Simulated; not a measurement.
# Al4As4CO: the cost of one run

Program: an electronic-structure code. Level of theory: DFT PBE+D3(BJ), scalar-relativistic, plane waves, PAW. These are calculated values, not measurements.

3 further runs of the same task are left out: 1 that didn't finish, 2 set aside as unsound or not needed.

### Step 1. The starting structure

Symmetry: P3m1, No. 156, trigonal system. The conventional cell has a = 8.076 Å, b = 8.076 Å, c = 19.209 Å, α = 90.00°, β = 90.00°, γ = 120.00°. Al (site symmetry m) has 3 As at 2.38 Å as nearest neighbours. Al (site symmetry 3m) is surrounded by 3 As at 2.38 Å. As (site symmetry m) has 3 Al at 2.38 Å as nearest neighbours. As (site symmetry 3m) is surrounded by 3 Al at 2.38 Å. O (site symmetry 3m) has 1 C at 1.15 Å as nearest neighbours. C (site symmetry 3m) is surrounded by 1 O at 1.15 Å.

As a file:

```xyz
10
Lattice="8.0763 0.0000 0.0000 -4.0382 6.9943 0.0000 0.0000 0.0000 19.2086" Properties=species:S:1:pos:R:3 pbc="T T T"
Al    0.0000    2.3314    4.4586
Al   -2.0191    5.8286    4.4586
Al    4.0382    2.3314    4.4586
Al    2.0191    5.8286    4.4586
As    2.0191    1.1657    4.0000
As    0.0000    4.6629    4.0000
As    6.0572    1.1657    4.0000
As    4.0382    4.6629    4.0000
O     2.0191    3.4972    7.4586
C     2.0191    3.4972    8.6086
```


### Step 2. Setting up the map

Atoms count from 1 in the order of the input.

CO (O end down) is moved over the surface cell at a fixed height above a rigid substrate; the origin of the map has the adsorbate above Al1; the height is held at 3.00 Å.

- position of O9 along the first surface vector, from above Al1: 6 values from 0.000 to 0.833, periodic
- position of O9 along the second surface vector, from above Al1: 6 values from 0.000 to 0.833, periodic

Nothing else is relaxed. Points are written as (first, second).

The two vectors of the plane (Å): (4.038, 0.000, 0.000); (-2.019, 3.497, 0.000).

### Step 3. Grid point (2/6, 4/6) of the map's two axes

A dipole layer in the vacuum cancels the field that periodic copies would set up if the slab's two faces differ.

File input.yaml:

```yaml
crystal:
  lattice:
    - [8.0763276806, 0.0, 0.0]
    - [-4.0381638403, 6.9943049407, 0.0]
    - [0.0, 0.0, 19.2086386341]
  atoms:
    - { symbol: Al, position: [0.1666666667, 0.3333333333, 0.2321163264] }
    - { symbol: Al, position: [0.1666666667, 0.8333333333, 0.2321163264] }
    - { symbol: Al, position: [0.6666666667, 0.3333333333, 0.2321163264] }
    - { symbol: Al, position: [0.6666666667, 0.8333333333, 0.2321163264] }
    - { symbol: As, position: [0.3333333333, 0.1666666667, 0.2082396403] }
    - { symbol: As, position: [0.3333333333, 0.6666666667, 0.2082396403] }
    - { symbol: As, position: [0.8333333333, 0.1666666667, 0.2082396403] }
    - { symbol: As, position: [0.8333333333, 0.6666666667, 0.2082396403] }
    - { symbol: O, position: [0.3333333333, 0.6666666667, 0.3882960566] }
    - { symbol: C, position: [0.3333333333, 0.6666666667, 0.4481649532] }
basis:
  ecutwfc: 420
kpoints:
  mp_grid: { grid: [6, 6, 1] }
hamiltonian:
  xc: pbe
  pseudopotentials: { kind: paw, paw: { folder: soft_1 } }
  dispersion: d3bj
scf:
  occupations: { method: gaussian, width: 0.05 }
output:
  forces: true
  eigenvalues: true
  write_density: true
  write_potential: true
  elf: true
  volumetric_format: npy
efield:
  axis: 3
  dipole_correction: true
  ramp_width: 0.04
```

On the command line:

```console
$ dft run input.yaml --threads 1 --pin off --max-ram 3072MiB --backend cpu --events-out ev --progress --plain --runs-dir out
```

**Question.** How long does this run take on 1 thread of AMD EPYC 7R43 (Zen 3), shared host, and how much memory does it need?

About 45 s, with a peak of 1 GiB.
